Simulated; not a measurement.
**Si127P defect cell: levels of theory**

Aim: for Si127P defect cell, compare levels of theory; the runs are relaxing the atoms and single point.

Method: DFT PBE, scalar-relativistic, plane waves, PAW, and further levels as typed in the inputs.

1 further run of the same task is left out (for a known fault of the program).

### 1 The structure to begin with

Symmetry: F-43m, No. 216, cubic system. Conventional cell: a = 21.724 Å, b = 21.724 Å, c = 21.724 Å, α = 90.00°, β = 90.00°, γ = 90.00°. P (site symmetry -43m) is surrounded by 4 Si at 2.35 Å. Si (site symmetry 3m) has 1 P at 2.35 Å and 3 Si at 2.35 Å as nearest neighbours. Around Si (site symmetry m) lie 4 Si at 2.35 Å. Si (site symmetry 2mm) has 4 Si at 2.35 Å as nearest neighbours. Only part of the 18 independent sites is listed.

Structure file:

```
P Si
1.0
     0.00000   10.86200   10.86200
    10.86200    0.00000   10.86200
    10.86200   10.86200    0.00000
P Si
1 127
Cartesian
  0.0000 0.0000 0.0000
  1.3578 1.3578 1.3578
  9.5043 9.5043 1.3578
  9.5042 1.3578 9.5043
  1.3578 9.5042 9.5042
  2.7155 2.7155 0.0000
  8.1465 8.1465 0.0000
  2.7155 0.0000 2.7155
  10.8620 8.1465 2.7155
  8.1465 0.0000 8.1465
  10.8620 2.7155 8.1465
  0.0000 2.7155 2.7155
  8.1465 10.8620 2.7155
  8.1465 2.7155 10.8620
  0.0000 8.1465 8.1465
  2.7155 10.8620 8.1465
  2.7155 8.1465 10.8620
  12.2197 9.5043 4.0732
  12.2197 4.0732 9.5043
  17.6507 9.5043 9.5043
  9.5043 12.2197 4.0732
  9.5042 4.0732 12.2197
  17.6507 12.2197 12.2197
  4.0732 12.2197 9.5042
  9.5043 17.6507 9.5042
  4.0732 9.5042 12.2197
  12.2197 17.6507 12.2197
  9.5042 9.5042 17.6507
  12.2197 12.2197 17.6507
  10.8620 10.8620 5.4310
  10.8620 5.4310 10.8620
  16.2930 10.8620 10.8620
  5.4310 10.8620 10.8620
  10.8620 16.2930 10.8620
  10.8620 10.8620 16.2930
  4.0732 4.0732 1.3578
  6.7888 6.7888 1.3578
  4.0732 1.3578 4.0732
  9.5043 6.7888 4.0732
  6.7887 1.3578 6.7888
  9.5042 4.0732 6.7888
  1.3578 4.0732 4.0732
  6.7888 9.5043 4.0732
  6.7887 4.0732 9.5043
  1.3578 6.7887 6.7887
  4.0732 9.5042 6.7887
  4.0732 6.7887 9.5042
  5.4310 2.7155 2.7155
  8.1465 5.4310 2.7155
  8.1465 2.7155 5.4310
  13.5775 8.1465 5.4310
  13.5775 5.4310 8.1465
  16.2930 8.1465 8.1465
  2.7155 5.4310 2.7155
  5.4310 8.1465 2.7155
  2.7155 2.7155 5.4310
  8.1465 8.1465 5.4310
  5.4310 2.7155 8.1465
  8.1465 5.4310 8.1465
  2.7155 8.1465 5.4310
  8.1465 13.5775 5.4310
  2.7155 5.4310 8.1465
  5.4310 8.1465 8.1465
  8.1465 5.4310 13.5775
  16.2930 13.5775 13.5775
  5.4310 13.5775 8.1465
  8.1465 16.2930 8.1465
  5.4310 8.1465 13.5775
  13.5775 16.2930 13.5775
  8.1465 8.1465 16.2930
  13.5775 13.5775 16.2930
  9.5043 9.5043 6.7888
  12.2197 12.2197 6.7888
  9.5042 6.7888 9.5043
  14.9352 12.2197 9.5043
  12.2197 6.7888 12.2197
  14.9352 9.5043 12.2197
  6.7888 9.5042 9.5042
  12.2197 14.9352 9.5042
  12.2197 9.5042 14.9352
  17.6507 14.9352 14.9352
  6.7888 12.2197 12.2197
  9.5043 14.9352 12.2197
  9.5042 12.2197 14.9352
  14.9352 17.6507 14.9352
  14.9352 14.9352 17.6507
  17.6507 17.6507 17.6507
  5.4310 5.4310 0.0000
  5.4310 0.0000 5.4310
  10.8620 5.4310 5.4310
  0.0000 5.4310 5.4310
  5.4310 10.8620 5.4310
  5.4310 5.4310 10.8620
  12.2197 6.7888 6.7888
  14.9352 9.5043 6.7888
  14.9352 6.7888 9.5043
  6.7888 12.2197 6.7887
  9.5043 14.9352 6.7887
  6.7887 6.7887 12.2197
  14.9352 14.9352 12.2197
  9.5042 6.7887 14.9352
  14.9352 12.2197 14.9352
  6.7888 14.9352 9.5042
  6.7887 9.5042 14.9352
  12.2197 14.9352 14.9352
  10.8620 8.1465 8.1465
  13.5775 10.8620 8.1465
  13.5775 8.1465 10.8620
  8.1465 10.8620 8.1465
  10.8620 13.5775 8.1465
  8.1465 8.1465 10.8620
  13.5775 13.5775 10.8620
  10.8620 8.1465 13.5775
  13.5775 10.8620 13.5775
  8.1465 13.5775 10.8620
  8.1465 10.8620 13.5775
  10.8620 13.5775 13.5775
  6.7888 4.0732 4.0732
  4.0732 6.7888 4.0732
  4.0732 4.0732 6.7888
  6.7888 6.7888 6.7888
  5.4310 5.4310 5.4310
  16.2930 16.2930 16.2930
  12.2197 9.5043 9.5043
  9.5043 12.2197 9.5042
  9.5042 9.5042 12.2197
  12.2197 12.2197 12.2197
  10.8620 10.8620 10.8620
```

### 2 Relaxing the atoms: Si127P defect cell, total moment held at 1 μB

File input.yaml:

```yaml
crystal:
  lattice:
    - [0.0, 10.862, 10.862]
    - [10.862, 0.0, 10.862]
    - [10.862, 10.862, 0.0]
  atoms:
    - { symbol: P, position: [0.0, 0.0, 0.0], spin: 1.0 }
    - { symbol: Si, position: [0.0625, 0.0625, 0.0625] }
    - { symbol: Si, position: [0.0625, 0.0625, 0.8125] }
    - { symbol: Si, position: [0.0625, 0.8125, 0.0625] }
    - { symbol: Si, position: [0.8125, 0.0625, 0.0625] }
    - { symbol: Si, position: [0.0, 0.0, 0.25] }
    - { symbol: Si, position: [0.0, 0.0, 0.75] }
    - { symbol: Si, position: [0.0, 0.25, 0.0] }
    - { symbol: Si, position: [0.0, 0.25, 0.75] }
    - { symbol: Si, position: [0.0, 0.75, 0.0] }
    - { symbol: Si, position: [0.0, 0.75, 0.25] }
    - { symbol: Si, position: [0.25, 0.0, 0.0] }
    - { symbol: Si, position: [0.25, 0.0, 0.75] }
    - { symbol: Si, position: [0.25, 0.75, 0.0] }
    - { symbol: Si, position: [0.75, 0.0, 0.0] }
    - { symbol: Si, position: [0.75, 0.0, 0.25] }
    - { symbol: Si, position: [0.75, 0.25, 0.0] }
    - { symbol: Si, position: [0.0625, 0.3125, 0.8125] }
    - { symbol: Si, position: [0.0625, 0.8125, 0.3125] }
    - { symbol: Si, position: [0.0625, 0.8125, 0.8125] }
    - { symbol: Si, position: [0.3125, 0.0625, 0.8125] }
    - { symbol: Si, position: [0.3125, 0.8125, 0.0625] }
    - { symbol: Si, position: [0.3125, 0.8125, 0.8125] }
    - { symbol: Si, position: [0.8125, 0.0625, 0.3125] }
    - { symbol: Si, position: [0.8125, 0.0625, 0.8125] }
    - { symbol: Si, position: [0.8125, 0.3125, 0.0625] }
    - { symbol: Si, position: [0.8125, 0.3125, 0.8125] }
    - { symbol: Si, position: [0.8125, 0.8125, 0.0625] }
    - { symbol: Si, position: [0.8125, 0.8125, 0.3125] }
    - { symbol: Si, position: [0.25, 0.25, 0.75] }
    - { symbol: Si, position: [0.25, 0.75, 0.25] }
    - { symbol: Si, position: [0.25, 0.75, 0.75] }
    - { symbol: Si, position: [0.75, 0.25, 0.25] }
    - { symbol: Si, position: [0.75, 0.25, 0.75] }
    - { symbol: Si, position: [0.75, 0.75, 0.25] }
    - { symbol: Si, position: [0.0625, 0.0625, 0.3125] }
    - { symbol: Si, position: [0.0625, 0.0625, 0.5625] }
    - { symbol: Si, position: [0.0625, 0.3125, 0.0625] }
    - { symbol: Si, position: [0.0625, 0.3125, 0.5625] }
    - { symbol: Si, position: [0.0625, 0.5625, 0.0625] }
    - { symbol: Si, position: [0.0625, 0.5625, 0.3125] }
    - { symbol: Si, position: [0.3125, 0.0625, 0.0625] }
    - { symbol: Si, position: [0.3125, 0.0625, 0.5625] }
    - { symbol: Si, position: [0.3125, 0.5625, 0.0625] }
    - { symbol: Si, position: [0.5625, 0.0625, 0.0625] }
    - { symbol: Si, position: [0.5625, 0.0625, 0.3125] }
    - { symbol: Si, position: [0.5625, 0.3125, 0.0625] }
    - { symbol: Si, position: [0.0, 0.25, 0.25] }
    - { symbol: Si, position: [0.0, 0.25, 0.5] }
    - { symbol: Si, position: [0.0, 0.5, 0.25] }
    - { symbol: Si, position: [0.0, 0.5, 0.75] }
    - { symbol: Si, position: [0.0, 0.75, 0.5] }
    - { symbol: Si, position: [0.0, 0.75, 0.75] }
    - { symbol: Si, position: [0.25, 0.0, 0.25] }
    - { symbol: Si, position: [0.25, 0.0, 0.5] }
    - { symbol: Si, position: [0.25, 0.25, 0.0] }
    - { symbol: Si, position: [0.25, 0.25, 0.5] }
    - { symbol: Si, position: [0.25, 0.5, 0.0] }
    - { symbol: Si, position: [0.25, 0.5, 0.25] }
    - { symbol: Si, position: [0.5, 0.0, 0.25] }
    - { symbol: Si, position: [0.5, 0.0, 0.75] }
    - { symbol: Si, position: [0.5, 0.25, 0.0] }
    - { symbol: Si, position: [0.5, 0.25, 0.25] }
    - { symbol: Si, position: [0.5, 0.75, 0.0] }
    - { symbol: Si, position: [0.5, 0.75, 0.75] }
    - { symbol: Si, position: [0.75, 0.0, 0.5] }
    - { symbol: Si, position: [0.75, 0.0, 0.75] }
    - { symbol: Si, position: [0.75, 0.5, 0.0] }
    - { symbol: Si, position: [0.75, 0.5, 0.75] }
    - { symbol: Si, position: [0.75, 0.75, 0.0] }
    - { symbol: Si, position: [0.75, 0.75, 0.5] }
    - { symbol: Si, position: [0.3125, 0.3125, 0.5625] }
    - { symbol: Si, position: [0.3125, 0.3125, 0.8125] }
    - { symbol: Si, position: [0.3125, 0.5625, 0.3125] }
    - { symbol: Si, position: [0.3125, 0.5625, 0.8125] }
    - { symbol: Si, position: [0.3125, 0.8125, 0.3125] }
    - { symbol: Si, position: [0.3125, 0.8125, 0.5625] }
    - { symbol: Si, position: [0.5625, 0.3125, 0.3125] }
    - { symbol: Si, position: [0.5625, 0.3125, 0.8125] }
    - { symbol: Si, position: [0.5625, 0.8125, 0.3125] }
    - { symbol: Si, position: [0.5625, 0.8125, 0.8125] }
    - { symbol: Si, position: [0.8125, 0.3125, 0.3125] }
    - { symbol: Si, position: [0.8125, 0.3125, 0.5625] }
    - { symbol: Si, position: [0.8125, 0.5625, 0.3125] }
    - { symbol: Si, position: [0.8125, 0.5625, 0.8125] }
    - { symbol: Si, position: [0.8125, 0.8125, 0.5625] }
    - { symbol: Si, position: [0.8125, 0.8125, 0.8125] }
    - { symbol: Si, position: [0.0, 0.0, 0.5] }
    - { symbol: Si, position: [0.0, 0.5, 0.0] }
    - { symbol: Si, position: [0.0, 0.5, 0.5] }
    - { symbol: Si, position: [0.5, 0.0, 0.0] }
    - { symbol: Si, position: [0.5, 0.0, 0.5] }
    - { symbol: Si, position: [0.5, 0.5, 0.0] }
    - { symbol: Si, position: [0.0625, 0.5625, 0.5625] }
    - { symbol: Si, position: [0.0625, 0.5625, 0.8125] }
    - { symbol: Si, position: [0.0625, 0.8125, 0.5625] }
    - { symbol: Si, position: [0.5625, 0.0625, 0.5625] }
    - { symbol: Si, position: [0.5625, 0.0625, 0.8125] }
    - { symbol: Si, position: [0.5625, 0.5625, 0.0625] }
    - { symbol: Si, position: [0.5625, 0.5625, 0.8125] }
    - { symbol: Si, position: [0.5625, 0.8125, 0.0625] }
    - { symbol: Si, position: [0.5625, 0.8125, 0.5625] }
    - { symbol: Si, position: [0.8125, 0.0625, 0.5625] }
    - { symbol: Si, position: [0.8125, 0.5625, 0.0625] }
    - { symbol: Si, position: [0.8125, 0.5625, 0.5625] }
    - { symbol: Si, position: [0.25, 0.5, 0.5] }
    - { symbol: Si, position: [0.25, 0.5, 0.75] }
    - { symbol: Si, position: [0.25, 0.75, 0.5] }
    - { symbol: Si, position: [0.5, 0.25, 0.5] }
    - { symbol: Si, position: [0.5, 0.25, 0.75] }
    - { symbol: Si, position: [0.5, 0.5, 0.25] }
    - { symbol: Si, position: [0.5, 0.5, 0.75] }
    - { symbol: Si, position: [0.5, 0.75, 0.25] }
    - { symbol: Si, position: [0.5, 0.75, 0.5] }
    - { symbol: Si, position: [0.75, 0.25, 0.5] }
    - { symbol: Si, position: [0.75, 0.5, 0.25] }
    - { symbol: Si, position: [0.75, 0.5, 0.5] }
    - { symbol: Si, position: [0.0625, 0.3125, 0.3125] }
    - { symbol: Si, position: [0.3125, 0.0625, 0.3125] }
    - { symbol: Si, position: [0.3125, 0.3125, 0.0625] }
    - { symbol: Si, position: [0.3125, 0.3125, 0.3125] }
    - { symbol: Si, position: [0.25, 0.25, 0.25] }
    - { symbol: Si, position: [0.75, 0.75, 0.75] }
    - { symbol: Si, position: [0.3125, 0.5625, 0.5625] }
    - { symbol: Si, position: [0.5625, 0.3125, 0.5625] }
    - { symbol: Si, position: [0.5625, 0.5625, 0.3125] }
    - { symbol: Si, position: [0.5625, 0.5625, 0.5625] }
    - { symbol: Si, position: [0.5, 0.5, 0.5] }
magnetization:
  spin_polarized: true
  initial_magnetization: 1
  spin_locking: { lock_magnetization: hard }
scf:
  occupations: { method: fixed }
output:
  forces: true
  stress: false
  eigenvalues: true
  efg: {}
kpoints:
  mp_grid: { grid: [1, 1, 1] }
hamiltonian:
  xc: pbe
relax:
  f_tol: 0.01
  max_steps: 60
```

The run is started by

```console
$ dft run input.yaml --threads 8 --pin off --max-ram 24576MiB --backend cpu --events-out ev --progress --plain --runs-dir out
```

Standard output (excerpt; [...] marks lines left out):

```text
Warning: RAYON_NUM_THREADS=8 ignored (pool sized by the plan → 8); use --threads N
[...]
Pseudopotentials: kind: paw
Pseudopotential: P, paw, valence charge 5, recommended cutoff 420 eV (normal), P.paw
Pseudopotential: Si, paw, valence charge 4, recommended cutoff 420 eV (normal), Si.paw
Functional definition: PBE
[...]
Crystal: 128 atoms, lattice volume = 2563.064 Å³
Basis set: ecut = 420 eV, 50237 PW (Γ), exchange–correlation on 216×216×216 points (8 copies of the dense FFT grid, shifted against one another)
Bands: 385, of which v1, the nominal top of the filled ones, is band 257 counted from 1 (256 counted from 0)
Symmetry: 24 space group operations
Space group: F-43m (ITA 216), of the structure as read, at distance tolerance 1.4e-4 Å
Magnetic group: BNS 216.74 (UNI 1576), of the structure as read, at distance tolerance 1.4e-4 Å
k-points: 1
[...]
Starting moments: Σ|m| = 1 μB on 1 of 128 sites
[...]
SCF iter   1: F=—  HF=-81503.547863 eV  |F-HF|=—  |Δ(HF+E_count)|=         —  Δρ=2.42e-2 (↑2.42e-2 ↓2.42e-2)  dr2=5.62e1  dr2_m=9.56e-2  M=1.000 μB ∫|m|=1.093 μB  β_m=0.30  ethr=3.10e-3  ⟨swp⟩=5.0  Hψ=2978  notcnv=0  defer=246
[...]
spin=Collinear: Resta preconditioning applied to the charge; magnetization (m = ρ↑ − ρ↓) channel mixes plain (no charge-response kernel on spin).
[...]
    - { symbol: Si, position: [0.500046245109544, 0.25001653421192216, 0.500046245109544] }
    - { symbol: Si, position: [0.500046245109544, 0.2500165342119222, 0.74989097556899] }
    - { symbol: Si, position: [0.500046245109544, 0.500046245109544, 0.25001653421192216] }
    - { symbol: Si, position: [0.500046245109544, 0.500046245109544, 0.74989097556899] }
    - { symbol: Si, position: [0.500046245109544, 0.74989097556899, 0.25001653421192216] }
    - { symbol: Si, position: [0.500046245109544, 0.74989097556899, 0.5000462451095441] }
    - { symbol: Si, position: [0.74989097556899, 0.2500165342119222, 0.5000462451095439] }
    - { symbol: Si, position: [0.74989097556899, 0.500046245109544, 0.25001653421192216] }
    - { symbol: Si, position: [0.74989097556899, 0.500046245109544, 0.5000462451095441] }
    - { symbol: Si, position: [0.06236083870109177, 0.3125463870996361, 0.31254638709963606] }
    - { symbol: Si, position: [0.3125463870996361, 0.06236083870109177, 0.31254638709963606] }
    - { symbol: Si, position: [0.3125463870996361, 0.3125463870996361, 0.06236083870109177] }
    - { symbol: Si, position: [0.3125463870996361, 0.3125463870996361, 0.3125463870996361] }
    - { symbol: Si, position: [0.25, 0.25, 0.25] }
    - { symbol: Si, position: [0.75, 0.75, 0.75] }
    - { symbol: Si, position: [0.3123295184391145, 0.5625568271869619, 0.5625568271869619] }
    - { symbol: Si, position: [0.5625568271869619, 0.3123295184391145, 0.5625568271869619] }
    - { symbol: Si, position: [0.5625568271869619, 0.5625568271869619, 0.3123295184391145] }
    - { symbol: Si, position: [0.5625568271869619, 0.5625568271869619, 0.5625568271869619] }
    - { symbol: Si, position: [0.5, 0.5, 0.5] }
```

Wall time 62 s (8 threads of Intel Xeon 6975P-C (Granite Rapids), shared host); peak memory 5.4 GiB.

Relaxation path:

```
step  E - E(step 1) (eV/cell)  largest force component (eV/Å)
   1                   0.0000                          0.1406
   2                  -0.0295                          0.0257
   3                  -0.0303                          0.0022
```

Step 1 is the start.

(Continued in part 2 of 2.)
